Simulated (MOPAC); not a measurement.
# SeO2 (SMILES O=[Se]=O) at PM6-D3

Aim: the vertical ionisation energy of SeO2 at PM6-D3, from 2 runs. 

The calculation is run with MOPAC 23.2.5.

7 further runs of the same task are left out: 7 set aside as unsound or not needed.

## 1. The structure to begin with

SeO2: 3 atoms, total charge 0, spin state singlet. As SMILES, `O=[Se]=O`. Geometry: optimised at PM6-D3.

Bond lengths: O1–Se2 1.603 Å, Se2–O3 1.603 Å. Angles: O1–Se2–O3 105.0°.

## 2. Vibrational wavenumbers at PM6-D3

run.mop reads:

```
PM6-D3 THERMO(298,398,100) FORCE AUX(PRECISION=9) THREADS=1

O=[Se]=O
O 0.478305 1 -1.223241 1 0.108280 1
Se -0.567154 1 -0.077339 1 -0.294609 1
O 0.113303 1 1.292161 1 0.185028 1
```

Command:

```console
$ mopac run.mop
```

run.out:

```text
MOPAC v23.2.5
PM6-D3 CALCULATION RESULTS

 *  PM6-D3     - CORRECT DISPERSION USING D3 METHOD
 *  FORCE      - FORCE CALCULATION SPECIFIED
 *  THREADS=1  - MULTI-THREADING NOT USED
 *  AUX        - OUTPUT AUXILIARY INFORMATION
 *  THERMO     - THERMODYNAMIC QUANTITIES TO BE CALCULATED
PM6-D3 THERMO(298,398,100) FORCE AUX(PRECISION=9) THREADS=1

 O=[Se]=O
   ATOM   CHEMICAL          X               Y               Z
  NUMBER   SYMBOL      (ANGSTROMS)     (ANGSTROMS)     (ANGSTROMS)

     1       O          0.47830500  *  -1.22324100  *   0.10828000  *
     2      Se         -0.56715400  *  -0.07733900  *  -0.29460900  *
     3       O          0.11330300  *   1.29216100  *   0.18502800  *

          CARTESIAN COORDINATES

    NO.       ATOM           X           Y           Z

     1         O          0.4783     -1.2232      0.1083
     2        Se         -0.5672     -0.0773     -0.2946
     3         O          0.1133      1.2922      0.1850

           Empirical Formula: O2 Se  =     3 atoms

      MOLECULAR POINT GROUP   :   C2v

      RHF CALCULATION, NO. OF DOUBLY OCCUPIED LEVELS = 9

          HEAT OF FORMATION =     -14.871854 KCALS/MOLE

          CARTESIAN COORDINATE DERIVATIVES

   NUMBER  ATOM         X            Y            Z

     1       O      0.015926     0.023801     0.000000
     2      Se     -0.006533    -0.080696     0.000000
     3       O     -0.009393     0.056896     0.000000

 DIPOLE           X         Y         Z       TOTAL
 POINT-CHG.     3.464    -4.515     0.000     5.691
 HYBRID        -0.746     0.973    -0.000     1.226
 SUM            2.718    -3.542    -0.000     4.464

          GRADIENT NORM =   0.10344

          MOLECULAR WEIGHT =  110.96

          ROTATIONAL CONSTANTS IN CM(-1)

          A =    0.77771806   B =    0.32588371   C =    0.22965317

           PRINCIPAL MOMENTS OF INERTIA IN UNITS OF 10**(-40)*GRAM-CM**2

          A =       35.9934   B =       85.8980   C =      121.8914

          ORIENTATION OF MOLECULE IN FORCE CALCULATION

    NO.       ATOM         X         Y         Z

     1          O      -1.4313   -0.2232    0.0000
     2         Se       0.1713   -0.2232    0.0000
     3          O       0.5860    1.3249    0.0000

    FIRST DERIVATIVES WILL BE USED IN THE CALCULATION OF SECOND DERIVATIVES

          ESTIMATED TIME TO COMPLETE CALCULATION =        0.14 SECONDS

    FOR POINT-GROUP C2v  THERE ARE   4 UNIQUE SYMMETRY FUNCTIONS.

 STEP:   1 TIME =     0.01 SECS, INTEGRAL =      0.01 TIME LEFT: 172799.98
 STEP:   2 TIME =     0.01 SECS, INTEGRAL =      0.02 TIME LEFT: 172799.98
 STEP:   3 TIME =     0.00 SECS, INTEGRAL =      0.02 TIME LEFT: 172799.98
 STEP:   4 TIME =     0.01 SECS, INTEGRAL =      0.02 TIME LEFT: 172799.97
 STEP:   5 TIME =     0.00 SECS, INTEGRAL =      0.02 TIME LEFT: 172799.97
 STEP:   6 TIME =     0.01 SECS, INTEGRAL =      0.03 TIME LEFT: 172799.96
 STEP:   7                       INTEGRAL =      0.03 TIME LEFT: 172799.96
 STEP:   8                       INTEGRAL =      0.03 TIME LEFT: 172799.96
 STEP:   9                       INTEGRAL =      0.03 TIME LEFT: 172799.96

(To convert to Hartree/Bohr^2, multiply by (10^(-21) x N x a0^2)/(4.184 x 627.51) =  0.0642)

           FORCE MATRIX IN MILLIDYNES/ANGSTROM

                  O  1      Se  2       O  3
 ------------------------------------------
     O    1   7.319014
    Se    2   7.140455  10.788615
     O    3   0.458436   7.142424   7.319014

          HEAT OF FORMATION =     -14.871854 KCALS/MOLE

          ZERO POINT ENERGY       3.191 KCAL/MOL

           NORMAL COORDINATE ANALYSIS (Total motion = 1 Angstrom)

   Root No.       1         2         3

                 1 A1      2 A1      1 B2

                 307.6     936.7     987.7

           1    0.0555    0.4473    0.4308
           2    0.4336    0.0177    0.0000
           3    0.0000   -0.0000   -0.0000
           4    0.0765   -0.0637   -0.1099
           5   -0.0997    0.0830   -0.0843
           6   -0.0000    0.0000    0.0000
           7   -0.4332   -0.1328    0.1115
           8    0.0586   -0.4275    0.4161
           9    0.0000    0.0000   -0.0000

           MASS-WEIGHTED COORDINATE ANALYSIS (NORMAL COORDINATES)

   Root No.       1         2         3

                 1 A1      2 A1      1 B2

                 307.6     936.7     987.7

           1    0.0818    0.6632    0.6312
           2    0.6392    0.0262    0.0000
           3    0.0000   -0.0000   -0.0000
           4    0.2506   -0.2099   -0.3576
           5   -0.3266    0.2735   -0.2745
           6   -0.0000    0.0000    0.0000
           7   -0.6386   -0.1969    0.1633
           8    0.0864   -0.6339    0.6097
           9    0.0000    0.0000   -0.0000

          DESCRIPTION OF VIBRATIONS

 VIBRATION          1    1A1         ATOM PAIR     ENERGY CONTRIBUTION    RADIAL
 FREQUENCY           307.61         O 1 -- Se2         +50.0% ( 64.5%)      3.0%
 TRANSITION DIPOLE   1.9801         Se2 -- O 3         +50.0% ( 64.5%)      3.0%
 TRAVEL (Ang.)       0.1678
 REDUCED MASS        7.7862
 EFFECTIVE MASS     27.7746
 FORCE CONSTANT      0.4341

 VIBRATION          2    2A1         ATOM PAIR     ENERGY CONTRIBUTION    RADIAL
 FREQUENCY           936.69         Se2 -- O 3         +50.0% ( 71.3%)     92.6%
 TRANSITION DIPOLE   0.2448         O 1 -- Se2         +50.0% ( 71.3%)     92.6%
 TRAVEL (Ang.)       0.0991
 REDUCED MASS        7.3267
 EFFECTIVE MASS     21.0347
 FORCE CONSTANT      3.7875

 VIBRATION          3    1B2         ATOM PAIR     ENERGY CONTRIBUTION    RADIAL
 FREQUENCY           987.72         O 1 -- Se2         +50.0% ( 72.1%)     92.8%
 TRANSITION DIPOLE   2.7920         Se2 -- O 3         +50.0% ( 72.1%)     92.9%
 TRAVEL (Ang.)       0.0905
 REDUCED MASS        8.3397
 EFFECTIVE MASS     24.9270
 FORCE CONSTANT      4.7937

      SYMMETRY NUMBER FOR POINT-GROUP C2v =  2

          SYSTEM IS A GROUND STATE

 O=[Se]=O

          MOLECULE IS NOT LINEAR

          THERE ARE  3 GENUINE VIBRATIONS IN THIS SYSTEM
          THIS THERMODYNAMICS CALCULATION IS LIMITED TO
          MOLECULES WHICH HAVE NO INTERNAL ROTATIONS

                    CALCULATED THERMODYNAMIC PROPERTIES
                                          *
   TEMP. (K)   PARTITION FUNCTION   H.O.F.    ENTHALPY  HEAT CAPACITY ENTROPY
                                   KCAL/MOL   CAL/MOLE    CAL/K/MOL  CAL/K/MOL

 298.00  VIB.     0.1318D+01                   311.0752     2.5005     1.5928
         ROT.     0.1095D+05                   888.2803     2.9808    21.4639
         INT.     0.1443D+05                  1199.3555     5.4813    23.0567
         TRA.     0.1130D+28                  1480.4672     4.9680    40.0257
         TOT.                      -14.872    2679.8227    10.4493    63.0825

 298.00  VIB.     0.1318D+01                   311.0752     2.5005     1.5928
         ROT.     0.1095D+05                   888.2803     2.9808    21.4639
         INT.     0.1443D+05                  1199.3555     5.4813    23.0567
         TRA.     0.1130D+28                  1480.4672     4.9680    40.0257
         TOT.                      -14.872    2679.8227    10.4493    63.0825

 398.00  VIB.     0.1587D+01                   606.5854     3.3752     2.4418
         ROT.     0.1690D+05                  1186.3609     2.9808    22.3264
         INT.     0.2682D+05                  1792.9463     6.3560    24.7682
         TRA.     0.1744D+28                  1977.2682     4.9680    41.4633
         TOT.                      -13.781    3770.2145    11.3241    66.2315

   *: NOTE: HEATS OF FORMATION ARE RELATIVE TO THE
            ELEMENTS IN THEIR STANDARD STATE AT 298K
              (=  Standard Enthalpy of Formation).

            Hvib:  Zero-point energy is not included.
                   frequencies of less than zero cm-1 are not included.
            Hrot = (3/2)RT
            Htra = (3/2)RT + pV = (5/2)RT

            Heat capacity is Cp, not Cv

           FORCE CONSTANT IN CARTESIAN COORDINATES (Millidynes/A)

    ATOM   CHEMICAL       X               Y               Z
   NUMBER   SYMBOL  FORCE CONSTANT  FORCE CONSTANT  FORCE CONSTANT

      1       O        7.308441        0.370623        0.001384
      2      Se        7.877880        6.940770        0.003956
      3       O        0.929435        6.749629        0.001384

 *                    *
 * JOB ENDED NORMALLY *
 *                    *

 TOTAL JOB TIME:             0.04 SECONDS

 == MOPAC DONE ==
```

Wall time 0.06 s (1 thread of Arm Neoverse N1, shared host).

## 3. The doublet cation: a single-point energy at PM6-D3

run.mop reads:

```
UHF DOUBLET 1SCF DISP CHARGE=1 PM6-D3 THREADS=1 AUX(PRECISION=6)


O      0.478305 1    -1.223241 1     0.108280 1
Se    -0.567154 1    -0.077339 1    -0.294609 1
O      0.113303 1     1.292161 1     0.185028 1
```

Command:

```console
$ mopac run.mop
```

run.out:

```text
MOPAC v23.2.5
PM6-D3 CALCULATION RESULTS

 *  PM6-D3     - CORRECT DISPERSION USING D3 METHOD
 *  DOUBLET    - SPIN STATE DEFINED AS A DOUBLET
 *  UHF        - UNRESTRICTED HARTREE-FOCK CALCULATION
 *
 *
 *
 *                 CHARGE ON SYSTEM = +1
 *
 *
 *
 *  1SCF       - DO 1 SCF AND THEN STOP
 *  THREADS=1  - MULTI-THREADING NOT USED
 *  AUX        - OUTPUT AUXILIARY INFORMATION
 *  DISP       - PRINT DISPERSION AND HYDROGEN BOND ENERGIES
UHF DOUBLET 1SCF DISP CHARGE=1 PM6-D3 THREADS=1 AUX(PRECISION=6)

   ATOM   CHEMICAL          X               Y               Z
  NUMBER   SYMBOL      (ANGSTROMS)     (ANGSTROMS)     (ANGSTROMS)

     1       O          0.47830500  *  -1.22324100  *   0.10828000  *
     2      Se         -0.56715400  *  -0.07733900  *  -0.29460900  *
     3       O          0.11330300  *   1.29216100  *   0.18502800  *

          CARTESIAN COORDINATES

    NO.       ATOM           X           Y           Z

     1         O          0.4783     -1.2232      0.1083
     2        Se         -0.5672     -0.0773     -0.2946
     3         O          0.1133      1.2922      0.1850

           Empirical Formula: O2 Se  =     3 atoms

      MOLECULAR POINT GROUP   :   C2v

 DOUBLET STATE CALCULATION

          UHF CALCULATION, NO. OF ALPHA ELECTRONS =    9
                           NO. OF BETA  ELECTRONS =    8

 -------------------------------------------------------------------------------
 UHF DOUBLET 1SCF DISP CHARGE=1 PM6-D3 THREADS=1 AUX(PRECISION=6)

     1SCF WAS SPECIFIED, SO BFGS WAS NOT USED
     SCF FIELD WAS ACHIEVED

                              PM6-D3 CALCULATION

          FINAL HEAT OF FORMATION =        215.64610 KCAL/MOL =     902.26329 KJ/MOL

          TOTAL ENERGY            =     -16412.02028 KCAL/MOL = ELECTRONIC ENERGY + CORE-CORE REPULSION
          ENERGY OF ATOMS         =      16627.78308 KCAL/MOL
                              SUM =        215.76280 KCAL/MOL
          DISPERSION ENERGY       =         -0.11669 KCAL/MOL
                              SUM =        215.64610 KCAL/MOL = FINAL HEAT OF FORMATION

          TOTAL ENERGY            =       -711.69256 EV
          ELECTRONIC ENERGY       =      -1319.85952 EV
          CORE-CORE REPULSION     =        608.16696 EV
          COSMO AREA              =         79.86 SQUARE ANGSTROMS
          COSMO VOLUME            =         62.97 CUBIC ANGSTROMS

          IONIZATION POTENTIAL    =         15.753678 EV
          ALPHA SOMO LUMO (EV)    =        -16.486 -8.445
          BETA  SOMO LUMO (EV)    =        -15.754 -9.372
          NO. OF ALPHA ELECTRONS  =          9
          NO. OF BETA  ELECTRONS  =          8
          MOLECULAR WEIGHT        =        110.9588         POINT GROUP:  C2v

          MOLECULAR DIMENSIONS (Angstroms)

            Atom       Atom       Distance
            O     3    O     1     2.54290
           Se     2    O     3     0.97566
           Se     2    O     1     0.00000

          SCF CALCULATIONS        =          1

          WALL-CLOCK TIME         =      0.008 SECONDS
          COMPUTATION TIME        =      0.014 SECONDS

   ATOM   CHEMICAL          X               Y               Z
  NUMBER   SYMBOL      (ANGSTROMS)     (ANGSTROMS)     (ANGSTROMS)

     1       O          0.47830500  *  -1.22324100  *   0.10828000  *
     2      Se         -0.56715400  *  -0.07733900  *  -0.29460900  *
     3       O          0.11330300  *   1.29216100  *   0.18502800  *

                             CARTESIAN COORDINATES

   1    O        0.478305000    -1.223241000     0.108280000
   2   Se       -0.567154000    -0.077339000    -0.294609000
   3    O        0.113303000     1.292161000     0.185028000

           Empirical Formula: O2 Se  =     3 atoms

      MOLECULAR POINT GROUP   :   C2v

          ALPHA EIGENVALUES
 -37.03310 -36.83851 -24.64626 -21.74471 -21.00520 -20.88801 -20.06050 -18.30252
 -16.48627  -8.44502  -7.14492  -5.78212

           BETA EIGENVALUES
 -34.51649 -34.02310 -23.55895 -20.62436 -20.14722 -18.63369 -16.58789 -15.75368
  -9.37193  -8.14907  -5.72656  -5.57437

              NET ATOMIC CHARGES AND DIPOLE CONTRIBUTIONS

  ATOM NO.   TYPE          CHARGE      No. of ELECS.   s-Pop       p-Pop
    1          O          -0.223743        6.2237     1.91454     4.30920
    2         Se           1.446061        4.5539     1.93962     2.61432
    3          O          -0.222318        6.2223     1.91457     4.30775
 DIPOLE           X         Y         Z       TOTAL
 POINT-CHG.    -3.045    -0.386    -1.556     3.442
 HYBRID         0.940     0.121     0.481     1.063
 SUM           -2.106    -0.265    -1.076     2.379

          ATOMIC ORBITAL ELECTRON POPULATIONS

     Atom    s        px        py        pz
    1  O   1.91454   1.58859   1.13297   1.58765
    2 Se   1.93962   0.94165   0.82200   0.85067
    3  O   1.91457   1.56326   1.15411   1.59039

                    (SZ)    =    0.500000
                    (S**2)  =    0.884102

          ATOMIC ORBITAL SPIN POPULATIONS

    Atom   Total    s     px     py     pz
         Atomic
    1  O  0.6983  0.001  0.055  0.545  0.097
    2 Se -0.4020 -0.010 -0.180 -0.047 -0.165
    3  O  0.7038  0.001  0.202  0.417  0.083

 *                    *
 * JOB ENDED NORMALLY *
 *                    *

 TOTAL JOB TIME:             0.02 SECONDS

 == MOPAC DONE ==
```

Run time: 0.04 s. Hardware: 1 thread of Arm Neoverse N1, shared host.

## 4. Summary of results

Level: PM6-D3.

| quantity | value |
| --- | --- |
| run 2, PM6-D3: heat of formation | -14.9 kcal/mol |
| run 2, PM6-D3: lowest harmonic wavenumber | 308 cm⁻¹ |
| run 2, PM6-D3: highest harmonic wavenumber | 988 cm⁻¹ |
| run 2, PM6-D3: zero-point energy | 13.4 kJ/mol |
| doublet cation: total energy | -26.15422 Eh |
| doublet cation: HOMO energy (over α and β) | -15.75 eV |
| doublet cation: LUMO energy (over α and β) | -9.37 eV |
| doublet cation: dispersion energy | -0.49 kJ/mol |
| doublet cation: heat of formation | 215.6 kcal/mol |
| doublet cation: ⟨S²⟩ | 0.884 |
| vertical ionisation energy (to the doublet cation) | 9.996 eV |

**Reading.** The vertical ionisation energy comes to 10.00 eV (964 kJ/mol). All 3 modes (run 2, PM6-D3) are real, so the shape is a minimum at this level. ⟨S²⟩ (doublet cation) is 0.88 where a pure doublet has 0.75: the reference is spin-contaminated.
